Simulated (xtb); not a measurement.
**C2H6BFO (SMILES CBOCF) at GFN2-xTB**

Wanted: energy and forces of C2H6BFO. 

The results are computed with xtb 6.7.1 later snapshot.

5 further runs of the same task are left out: 5 set aside as unsound or not needed.

**1. The system as given**

C2H6BFO: 11 atoms, total charge 0, spin state singlet. SMILES: `CBOCF`. Geometry: relaxed at GFN2-xTB. This is one conformer, not always the lowest.

Bond lengths: C1–B2 1.584 Å, B2–O3 1.348 Å, O3–C4 1.373 Å, C4–F5 1.371 Å, C1–H6 1.091 Å, C1–H7 1.089 Å, C1–H8 1.085 Å, B2–H9 1.172 Å, C4–H10 1.098 Å, C4–H11 1.101 Å. Some angles: C1–B2–O3 123.7°, B2–O3–C4 124.9°, O3–C4–F5 111.4°, C1–B2–H9 123.5°, O3–B2–H9 112.8°, B2–C1–H6 110.7°, B2–C1–H7 111.3°, B2–C1–H8 113.1°, O3–C4–H10 109.0°, O3–C4–H11 112.4°.

**2. Energy and forces at GFN2-xTB**

File .CHRG:

```
0
```

File .UHF:

```
0
```

File struc.xyz:

```xyz
11
C2H6BFO
C     -0.432580     0.301770     1.357730
B     -0.228370     1.099330     0.004970
O      0.158980     0.524430    -1.150820
C      0.461650    -0.806450    -1.304040
F      1.535260    -1.166220    -0.531810
H     -1.210260    -0.454700     1.245120
H      0.471840    -0.233770     1.641430
H     -0.715290     0.938720     2.189770
H     -0.423600     2.250130    -0.102960
H      0.750950    -0.989210    -2.347810
H     -0.368560    -1.464020    -1.001600
```

The run is started by

```
$ xtb struc.xyz --gfn 2 --acc 0.01 --grad > struc.out
```

The log of the run:

```text
* xtb version 6.7.1
   ID    Z sym.   atoms
    1    6 C      1, 4
    2    5 B      2
    3    8 O      3
    4    9 F      5
    5    1 H      6-11

           -------------------------------------------------
          |                Calculation Setup                |
           -------------------------------------------------

          program call               : xtb struc.xyz --gfn 2 --acc 0.01 --grad
          coordinate file            : struc.xyz
          omp threads                :                     1

           -------------------------------------------------
          |                 G F N 2 - x T B                 |
           -------------------------------------------------

      * Hamiltonian:
        H0-scaling (s, p, d)           1.850000    2.230000    2.230000
        zeta-weighting                 0.500000
      * Dispersion:
        s8                             2.700000
        a1                             0.520000
        a2                             5.000000
        s9                             5.000000
      * Repulsion:
        kExp                           1.500000    1.000000
        rExp                           1.000000
      * Coulomb:
        alpha                          2.000000
        third order                    shell-resolved
        anisotropic                    true
        a3                             3.000000
        a5                             4.000000
        cn-shift                       1.200000
        cn-exp                         4.000000
        max-rad                        5.000000

          ...................................................
          :                      SETUP                      :
          :.................................................:
          :  # basis functions                  26          :
          :  # atomic orbitals                  26          :
          :  # shells                           16          :
          :  # electrons                        30          :
          :  max. iterations                   250          :
          :  Hamiltonian                  GFN2-xTB          :
          :  restarted?                      false          :
          :  GBSA solvation                  false          :
          :  PC potential                    false          :
          :  electronic temp.          300.0000000     K    :
          :  accuracy                    0.0100000          :
          :  -> integral cutoff          0.4500000E+02      :
          :  -> integral neglect         0.1000000E-09      :
          :  -> SCF convergence          0.1000000E-07 Eh   :
          :  -> wf. convergence          0.1000000E-05 e    :
          :  Broyden damping             0.4000000          :
          :  net charge                          0          :
          :  unpaired electrons                  0          :
          ...................................................

 iter      E             dE          RMSdq      gap      omega  full diag
   1    -17.3775871 -0.173776E+02  0.742E+00    6.99       0.0  T
   2    -17.5315057 -0.153919E+00  0.482E+00    4.74       1.0  T
   3    -17.5361286 -0.462288E-02  0.239E+00    5.74       1.0  T
   4    -17.5428217 -0.669309E-02  0.745E-01    5.22       1.0  T
   5    -17.5481681 -0.534640E-02  0.286E-01    5.53       1.0  T
   6    -17.5482820 -0.113985E-03  0.841E-02    5.51       1.0  T
   7    -17.5483329 -0.508050E-04  0.400E-02    5.46       1.0  T
   8    -17.5483561 -0.232083E-04  0.619E-03    5.48       4.9  T
   9    -17.5483562 -0.122867E-06  0.258E-03    5.48      11.7  T
  10    -17.5483562 -0.216228E-07  0.188E-03    5.48      16.0  T
  11    -17.5483562 -0.340804E-07  0.893E-04    5.48      33.8  T
  12    -17.5483563 -0.112918E-07  0.125E-04    5.48     240.3  T
  13    -17.5483563 -0.173351E-09  0.464E-05    5.48     649.8  T
  14    -17.5483563 -0.256293E-10  0.844E-06    5.48    3571.8  T
  15    -17.5483563 -0.500933E-12  0.170E-06    5.48   17739.8  T

   *** convergence criteria satisfied after 15 iterations ***

         #    Occupation            Energy/Eh            Energy/eV
      -------------------------------------------------------------
         1        2.0000           -0.8271277             -22.5073
       ...           ...                  ...                  ...
         9        2.0000           -0.5000958             -13.6083
        10        2.0000           -0.4970378             -13.5251
        11        2.0000           -0.4822122             -13.1217
        12        2.0000           -0.4657290             -12.6731
        13        2.0000           -0.4616018             -12.5608
        14        2.0000           -0.4478139             -12.1856
        15        2.0000           -0.4123328             -11.2201 (HOMO)
        16                         -0.2109273              -5.7396 (LUMO)
        17                          0.0595371               1.6201
        18                          0.0790506               2.1511
        19                          0.1105798               3.0090
        20                          0.1576582               4.2901
       ...                                ...                  ...
        26                          0.5129004              13.9567
      -------------------------------------------------------------
                  HL-Gap            0.2014055 Eh            5.4805 eV
             Fermi-level           -0.3116301 Eh           -8.4799 eV

 SCC (total)                   0 d,  0 h,  0 min,  0.005 sec
 SCC setup                      ...        0 min,  0.000 sec (  1.426%)
 Dispersion                     ...        0 min,  0.000 sec (  0.975%)
 classical contributions        ...        0 min,  0.000 sec (  0.190%)
 integral evaluation            ...        0 min,  0.001 sec ( 10.394%)
 iterations                     ...        0 min,  0.003 sec ( 62.542%)
 molecular gradient             ...        0 min,  0.001 sec ( 22.774%)
 printout                       ...        0 min,  0.000 sec (  1.392%)

         :::::::::::::::::::::::::::::::::::::::::::::::::::::
         ::                     SUMMARY                     ::
         :::::::::::::::::::::::::::::::::::::::::::::::::::::
         :: total energy             -17.410036252150 Eh    ::
         :: gradient norm              0.000394873818 Eh/a0 ::
         :: HOMO-LUMO gap              5.480522726974 eV    ::
         ::.................................................::
         :: SCC energy               -17.548352994489 Eh    ::
         :: -> isotropic ES            0.052453895030 Eh    ::
         :: -> anisotropic ES          0.003404519753 Eh    ::
         :: -> anisotropic XC         -0.004319669013 Eh    ::
         :: -> dispersion             -0.004645181615 Eh    ::
         :: repulsion energy           0.138316742339 Eh    ::
         :: add. restraining           0.000000000000 Eh    ::
         :: total charge               0.000000000000 e     ::
         :::::::::::::::::::::::::::::::::::::::::::::::::::::

           -------------------------------------------------
          |                Property Printout                |
           -------------------------------------------------

    * Orbital Energies and Occupations

         #    Occupation            Energy/Eh            Energy/eV
      -------------------------------------------------------------
         1        2.0000           -0.8271277             -22.5073
       ...           ...                  ...                  ...
         3        2.0000           -0.6542206             -17.8022
         4        2.0000           -0.6015870             -16.3700
         5        2.0000           -0.5879146             -15.9980
         6        2.0000           -0.5801766             -15.7874
         7        2.0000           -0.5742910             -15.6273
         8        2.0000           -0.5182205             -14.1015
         9        2.0000           -0.5000958             -13.6083
        10        2.0000           -0.4970378             -13.5251
        11        2.0000           -0.4822122             -13.1217
        12        2.0000           -0.4657290             -12.6731
        13        2.0000           -0.4616018             -12.5608
        14        2.0000           -0.4478139             -12.1856
        15        2.0000           -0.4123328             -11.2201 (HOMO)
        16                         -0.2109273              -5.7396 (LUMO)
        17                          0.0595371               1.6201
        18                          0.0790506               2.1511
        19                          0.1105798               3.0090
        20                          0.1576582               4.2901
        21                          0.1804511               4.9103
        22                          0.1880937               5.1183
        23                          0.2255529               6.1376
        24                          0.2498239               6.7981
        25                          0.3980765              10.8322
        26                          0.5129004              13.9567
      -------------------------------------------------------------
                  HL-Gap            0.2014055 Eh            5.4805 eV
             Fermi-level           -0.3116301 Eh           -8.4799 eV

     #   Z          covCN         q      C6AA      α(0)
     1   6          3.673    -0.199    24.708     7.124
     2   5          2.644     0.333    16.822     6.917
     3   8          1.640    -0.298    18.985     5.882
     4   6          3.502     0.241    18.190     6.325
     5   9          0.783    -0.247    11.733     4.046
     6   1          0.924     0.042     2.425     2.435
     7   1          0.925     0.057     2.235     2.338
     8   1          0.925     0.034     2.528     2.486
     9   1          0.938    -0.079     4.884     3.455
    10   1          0.923     0.065     2.145     2.290
    11   1          0.923     0.052     2.293     2.368

 Mol. C6AA /au·bohr⁶  :        947.118786
 Mol. C8AA /au·bohr⁸  :      20360.055507
 Mol. α(0) /au        :         45.666685

Wiberg/Mayer (AO) data.
largest (>0.10) Wiberg bond orders for each atom

 ---------------------------------------------------------------------------
     #   Z sym  total        # sym  WBO       # sym  WBO       # sym  WBO
 ---------------------------------------------------------------------------
     1   6      3.979 --     2      1.031     8      0.989     7      0.965
                             6      0.962
     2   5      3.290 --     3      1.218     1      1.031     9      0.957
     3   8      2.337 --     2      1.218     4      1.016
     4   6      3.890 --     3      1.016    10      0.962    11      0.956
                             5      0.930
     5   9      1.012 --     4      0.930
     6   1      0.998 --     1      0.962
     7   1      0.997 --     1      0.965
     8   1      0.999 --     1      0.989
     9   1      0.994 --     2      0.957
    10   1      0.996 --     4      0.962
    11   1      0.997 --     4      0.956
 ---------------------------------------------------------------------------

Topologies differ in total number of bonds
Writing topology from bond orders to xtbtopo.mol

molecular dipole:
                 x           y           z       tot (Debye)
 q only:       -0.549      -0.144      -0.160
   full:       -0.593      -0.404      -0.235       1.918
molecular quadrupole (traceless):
                xx          xy          yy          xz          yz          zz
 q only:       -2.110       1.712      -0.094       0.307       2.520       2.204
  q+dip:       -2.655       3.126      -0.691      -0.620       2.323       3.345
   full:       -1.603       3.059      -1.255       0.061       2.757       2.858

           -------------------------------------------------
          | TOTAL ENERGY              -17.410036252150 Eh   |
          | GRADIENT NORM               0.000394873818 Eh/α |
          | HOMO-LUMO GAP               5.480522726974 eV   |
           -------------------------------------------------

------------------------------------------------------------------------
------------------------------------------------------------------------
 total:
 * wall-time:     0 d,  0 h,  0 min,  0.013 sec
 *  cpu-time:     0 d,  0 h,  0 min,  0.013 sec
 * ratio c/w:     0.979 speedup
 SCF:
 * wall-time:     0 d,  0 h,  0 min,  0.005 sec
 *  cpu-time:     0 d,  0 h,  0 min,  0.005 sec
 * ratio c/w:     0.993 speedup
```

Standard error:

```text
normal termination of xtb
```

Wall time 0.026 s (1 thread of Arm Neoverse V1, shared host).

**3. What came out**

Level: GFN2-xTB.

| quantity | value |
| --- | --- |
| total energy | -17.41004 Eh |
| dipole moment | 1.92 D |
| HOMO energy | -11.22 eV |
| LUMO energy | -5.74 eV |
| HOMO–LUMO gap | 5.48 eV |
| dispersion energy | -12.20 kJ/mol |
| largest force on an atom | 0.010 eV/Å |
| mean polarisability (D4 model) | 45.7 bohr³ |
